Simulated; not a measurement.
**WH2O4 (tungstic acid): CCSD/def2-SVP (core potential)**

Aim: the energy change on altering one bond length of WH2O4 (tungstic acid) at CCSD/def2-SVP (core potential), from 2 runs. 

Program for the calculation: unnamed code.

## (1) The system as given

WH2O4 has 7 atoms, charge 0, and is taken as a singlet. As SMILES, `[O]=[W](=[O])([OH])[OH]`. The shape is that of a PBE0-D4/def2-TZVP optimisation. This is one conformer, not always the lowest.

Bond lengths: O1–W2 1.704 Å, W2–O3 1.704 Å, W2–O4 1.881 Å, W2–O5 1.881 Å, O4–H6 0.960 Å, O5–H7 0.960 Å. Angles: O1–W2–O3 108.9°, O1–W2–O4 109.9°, O1–W2–O5 108.7°, O3–W2–O4 108.7°, O3–W2–O5 109.9°, O4–W2–O5 110.7°, W2–O4–H6 125.0°, W2–O5–H7 125.0°.

## (2) The energy at CCSD/def2-SVP (core potential)

The input, molecule.yaml:

```yaml
crystal:
  periodic: [false, false, false]
  atoms:
    - symbol: O
      position_ang: [-1.405490, 1.320440, 0.101460]
    - symbol: W
      position_ang: [-0.074460, 0.262990, 0.223380]
    - symbol: O
      position_ang: [0.838560, 0.682730, 1.599940]
    - symbol: O
      position_ang: [-0.678990, -1.507810, 0.417510]
    - symbol: O
      position_ang: [0.980910, 0.441080, -1.323670]
    - symbol: H
      position_ang: [-1.588940, -1.793310, 0.309900]
    - symbol: H
      position_ang: [1.928400, 0.593870, -1.328530]
basis:
  gaussian:
    orbitals: def2-SVP
correlation:
  method: ccsd
  frozen_orbitals: {H: 0, O: 1, W: 0}
scf:
  omitted_lower_state_checks: [cluster_reference, increment]
accuracy: high
```

Run with:

```sh
$ dft run molecule.yaml --threads 1 --pin off --max-ram 3480MiB --events-out events.jsonl --progress --plain --runs-dir runs
```

What it wrote:

```text
Warning: RAYON_NUM_THREADS=1 ignored (pool sized by the plan → 1); use --threads N
Functional definition: HF
  name "HF"
  exchange = exact_x
  correlation = 0
these checks for a lower state are left out or cut short: cluster_reference, increment
2166 factors; integrals over basis functions are off by at most 3.3e-9 eV
mean field evaluation 1: about -9970.5755 eV, gradient 8.1e1 eV
mean field evaluation 2: about -9970.7318 eV, gradient 8.2e1 eV
mean field evaluation 4: about -9983.0149 eV, gradient 1.1e1 eV
mean field evaluation 8: about -9983.2902 eV, gradient 9.8e-1 eV
mean field evaluation 16: about -9983.2931 eV, gradient 1.5e-6 eV
mean field -9983.29310520 eV, -366.8792546970 hartree, gradient 2.8e-8 eV, S^2 0.000000; 0 other end points of the search recorded, 0 dependent functions left out
4 core orbitals not correlated: weight in the atoms' cores, before any rotation towards them, 1.000 or more for the frozen orbitals, at most 0.000 for the correlated occupied ones
reference -9983.29310520 eV, -366.8792546970 hartree; 20, 20 occupied and 74, 74 virtual orbitals, 2166 factors
second order -31.23909468 eV of doubles, -0.00000000 eV of singles
cycle   1  -27.67616015 eV  change     3.6e0 eV  update   2.9e-1
cycle   2  -29.34478306 eV  change    -1.7e0 eV  update   1.8e-1
cycle   3  -29.64251506 eV  change   -3.0e-1 eV  update   3.7e-2
cycle   4  -29.66125013 eV  change   -1.9e-2 eV  update   1.5e-2
cycle   5  -29.64318224 eV  change    1.8e-2 eV  update   3.6e-3
cycle   6  -29.64496442 eV  change   -1.8e-3 eV  update   1.4e-3
cycle   7  -29.64482620 eV  change    1.4e-4 eV  update   5.1e-4
cycle   8  -29.64425158 eV  change    5.7e-4 eV  update   1.9e-4
cycle   9  -29.64435573 eV  change   -1.0e-4 eV  update   7.1e-5
cycle  10  -29.64441924 eV  change   -6.4e-5 eV  update   2.4e-5
cycle  11  -29.64438365 eV  change    3.6e-5 eV  update   1.3e-5
cycle  12  -29.64436891 eV  change    1.5e-5 eV  update   5.7e-6
cycle  13  -29.64438518 eV  change   -1.6e-5 eV  update   1.8e-6
cycle  14  -29.64438146 eV  change    3.7e-6 eV  update   7.8e-7
cycle  15  -29.64438313 eV  change   -1.7e-6 eV  update   4.4e-7
cycle  16  -29.64438369 eV  change   -5.6e-7 eV  update   1.6e-7
cycle  17  -29.64438356 eV  change    1.3e-7 eV  update   9.6e-8
cycle  18  -29.64438428 eV  change   -7.2e-7 eV  update   1.6e-7
cycle  19  -29.64438415 eV  change    1.3e-7 eV  update   4.7e-8
cycle  20  -29.64438415 eV  change    1.1e-9 eV  update   2.0e-8
cycle  21  -29.64438416 eV  change   -1.3e-8 eV  update   9.3e-9
cycle  22  -29.64438417 eV  change   -1.6e-9 eV  update   3.3e-9
Total energy: -10012.93748937 eV, -367.9686657214 hartree
Checks for a lower state left out: cluster_reference, increment
```

Run time: 48 s. Hardware: 1 thread of Arm Neoverse V1, shared host; peak memory 0.82 GiB.

## (3) The distorted shape

The input, run.yaml:

```yaml
crystal:
  periodic: [false, false, false]
  atoms:
    - {symbol: O, position_ang: [-1.862011, 1.110565, -0.586837]}
    - {symbol: W, position_ang: [-0.530981, 0.053115, -0.464917]}
    - {symbol: O, position_ang: [0.838560, 0.682730, 1.599940]}
    - {symbol: O, position_ang: [-1.135511, -1.717685, -0.270787]}
    - {symbol: O, position_ang: [0.524389, 0.231205, -2.011967]}
    - {symbol: H, position_ang: [-2.045461, -2.003185, -0.378397]}
    - {symbol: H, position_ang: [1.471879, 0.383995, -2.016827]}
basis:
  gaussian: {orbitals: def2-SVP}
total_charge: 0
correlation: {method: ccsd, frozen_orbitals: {H: 0, O: 1, W: 0}}
accuracy: high
scf: {omitted_lower_state_checks: [cluster_reference, increment]}
```

Run with:

```sh
$ dft run run.yaml --threads 1 --pin off --max-ram 3480MiB --events-out events.jsonl --progress --plain --runs-dir runs
```

What it wrote:

```text
Warning: RAYON_NUM_THREADS=1 ignored (pool sized by the plan → 1); use --threads N
Functional definition: HF
  name "HF"
  exchange = exact_x
  correlation = 0
these checks for a lower state are left out or cut short: cluster_reference, increment
2146 factors; integrals over basis functions are off by at most 1.3e-8 eV
mean field evaluation 1: about -9952.1075 eV, gradient 9.7e1 eV
mean field evaluation 2: about -9952.2258 eV, gradient 9.8e1 eV
mean field evaluation 4: about -9965.3127 eV, gradient 6.0e1 eV
mean field evaluation 8: about -9976.3670 eV, gradient 3.8e0 eV
mean field evaluation 16: about -9976.8857 eV, gradient 1.6e-2 eV
mean field evaluation 32: about -9976.8739 eV, gradient 5.3e-1 eV
mean field evaluation 64: about -9972.7335 eV, gradient 1.3e1 eV
mean field evaluation 96: about -9976.8744 eV, gradient 1.6e0 eV
mean field -9976.88568458 eV, -366.6437863324 hartree, gradient 5.8e-8 eV, S^2 0.000000; 4 other end points of the search recorded, 0 dependent functions left out; unrestricted orbitals would lower it
4 core orbitals not correlated: weight in the atoms' cores, before any rotation towards them, 1.000 or more for the frozen orbitals, at most 0.000 for the correlated occupied ones
reference -9976.88568458 eV, -366.6437863324 hartree; 20, 20 occupied and 74, 74 virtual orbitals, 2146 factors
second order -30.18609218 eV of doubles, -0.00000000 eV of singles
cycle   1  -27.41953329 eV  change     2.8e0 eV  update   3.3e-1
cycle   2  -29.26079143 eV  change    -1.8e0 eV  update   1.9e-1
cycle   3  -29.82357397 eV  change   -5.6e-1 eV  update   9.4e-2
cycle   4  -30.02860000 eV  change   -2.1e-1 eV  update   6.5e-2
cycle   5  -30.01581419 eV  change    1.3e-2 eV  update   4.5e-2
cycle   6  -30.23366668 eV  change   -2.2e-1 eV  update   3.6e-2
cycle   7  -30.30027493 eV  change   -6.7e-2 eV  update   2.6e-2
cycle   8  -30.32387673 eV  change   -2.4e-2 eV  update   1.5e-2
cycle   9  -30.36353893 eV  change   -4.0e-2 eV  update   1.1e-2
cycle  10  -30.38667158 eV  change   -2.3e-2 eV  update   7.3e-3
cycle  11  -30.38408653 eV  change    2.6e-3 eV  update   5.0e-3
cycle  12  -30.37547429 eV  change    8.6e-3 eV  update   3.3e-3
cycle  13  -30.38416767 eV  change   -8.7e-3 eV  update   2.1e-3
cycle  14  -30.37968397 eV  change    4.5e-3 eV  update   1.5e-3
cycle  15  -30.38287517 eV  change   -3.2e-3 eV  update   9.6e-4
cycle  16  -30.38276381 eV  change    1.1e-4 eV  update   6.4e-4
cycle  17  -30.38336111 eV  change   -6.0e-4 eV  update   4.2e-4
cycle  18  -30.38306019 eV  change    3.0e-4 eV  update   2.8e-4
cycle  19  -30.38310433 eV  change   -4.4e-5 eV  update   2.0e-4
cycle  20  -30.38304448 eV  change    6.0e-5 eV  update   1.4e-4
cycle  21  -30.38311941 eV  change   -7.5e-5 eV  update   1.1e-4
cycle  22  -30.38318316 eV  change   -6.4e-5 eV  update   7.0e-5
cycle  23  -30.38316239 eV  change    2.1e-5 eV  update   4.5e-5
cycle  24  -30.38313628 eV  change    2.6e-5 eV  update   2.7e-5
cycle  25  -30.38313342 eV  change    2.9e-6 eV  update   2.0e-5
cycle  26  -30.38309705 eV  change    3.6e-5 eV  update   1.6e-5
cycle  27  -30.38310183 eV  change   -4.8e-6 eV  update   1.1e-5
cycle  28  -30.38309050 eV  change    1.1e-5 eV  update   9.1e-6
cycle  29  -30.38309199 eV  change   -1.5e-6 eV  update   6.8e-6
cycle  30  -30.38309292 eV  change   -9.3e-7 eV  update   5.1e-6
cycle  31  -30.38309709 eV  change   -4.2e-6 eV  update   3.8e-6
cycle  32  -30.38309950 eV  change   -2.4e-6 eV  update   2.6e-6
cycle  33  -30.38310324 eV  change   -3.7e-6 eV  update   1.8e-6
cycle  34  -30.38310607 eV  change   -2.8e-6 eV  update   1.3e-6
cycle  35  -30.38310696 eV  change   -8.9e-7 eV  update   8.7e-7
cycle  36  -30.38310784 eV  change   -8.8e-7 eV  update   6.8e-7
cycle  37  -30.38310801 eV  change   -1.7e-7 eV  update   4.4e-7
cycle  38  -30.38310802 eV  change   -1.2e-8 eV  update   3.1e-7
cycle  39  -30.38310775 eV  change    2.7e-7 eV  update   2.2e-7
cycle  40  -30.38310763 eV  change    1.2e-7 eV  update   1.8e-7
cycle  41  -30.38310910 eV  change   -1.5e-6 eV  update   5.6e-7
cycle  42  -30.38310872 eV  change    3.8e-7 eV  update   2.7e-7
cycle  43  -30.38310894 eV  change   -2.2e-7 eV  update   2.1e-7
cycle  44  -30.38310905 eV  change   -1.1e-7 eV  update   1.2e-7
cycle  45  -30.38310905 eV  change   -6.4e-9 eV  update   8.6e-8
cycle  46  -30.38310899 eV  change    6.3e-8 eV  update   6.1e-8
cycle  47  -30.38310899 eV  change    3.2e-9 eV  update   4.3e-8
cycle  48  -30.38310893 eV  change    6.1e-8 eV  update   3.1e-8
cycle  49  -30.38310893 eV  change   -5.0e-9 eV  update   2.5e-8
cycle  50  -30.38310892 eV  change    1.5e-8 eV  update   1.6e-8
cycle  51  -30.38310892 eV  change   -7.8e-9 eV  update   1.1e-8
cycle  52  -30.38310893 eV  change   -3.7e-9 eV  update   7.1e-9
cycle  53  -30.38310894 eV  change   -1.1e-8 eV  update   4.7e-9
cycle  54  -30.38310894 eV  change   -2.9e-9 eV  update   3.0e-9
cycle  55  -30.38310895 eV  change   -5.9e-9 eV  update   2.1e-9
cycle  56  -30.38310895 eV  change   -3.4e-9 eV  update   1.5e-9
cycle  57  -30.38310895 eV  change   -1.6e-9 eV  update   1.0e-9
Total energy: -10007.26879353 eV, -367.7603449919 hartree
Checks for a lower state left out: cluster_reference, increment
```

Wall time 2 min (1 thread of Arm Neoverse V1, shared host); peak memory 0.82 GiB.

## (4) What came out

Level: CCSD/def2-SVP (core potential), 4 core orbitals frozen.

```
                                                         quantity          value
                                        first shape: total energy  -367.96867 Eh
         first shape: correlation energy (4 core orbitals frozen)    -1089.4 mEh
                                       first shape: T1 diagnostic          0.022
                                    distorted shape: total energy  -367.76034 Eh
     distorted shape: correlation energy (4 core orbitals frozen)    -1116.6 mEh
                                   distorted shape: T1 diagnostic          0.087
energy change with the W2–O3 bond stretched from 1.704 to 2.556 Å       5.669 eV
```

In words: With the W2–O3 bond stretched from 1.704 to 2.556 Å the energy rises by 5.67 eV (131 kcal/mol). The first shape isn't relaxed at this level, so the change isn't measured from a minimum. A restricted reference can't describe the breaking bond well at this length. The T1 diagnostic (distorted shape) of 0.087 is above the customary mark for such species, so a single reference may not serve. The restricted solution (distorted shape) is unstable to spin breaking: an unrestricted one lies lower.
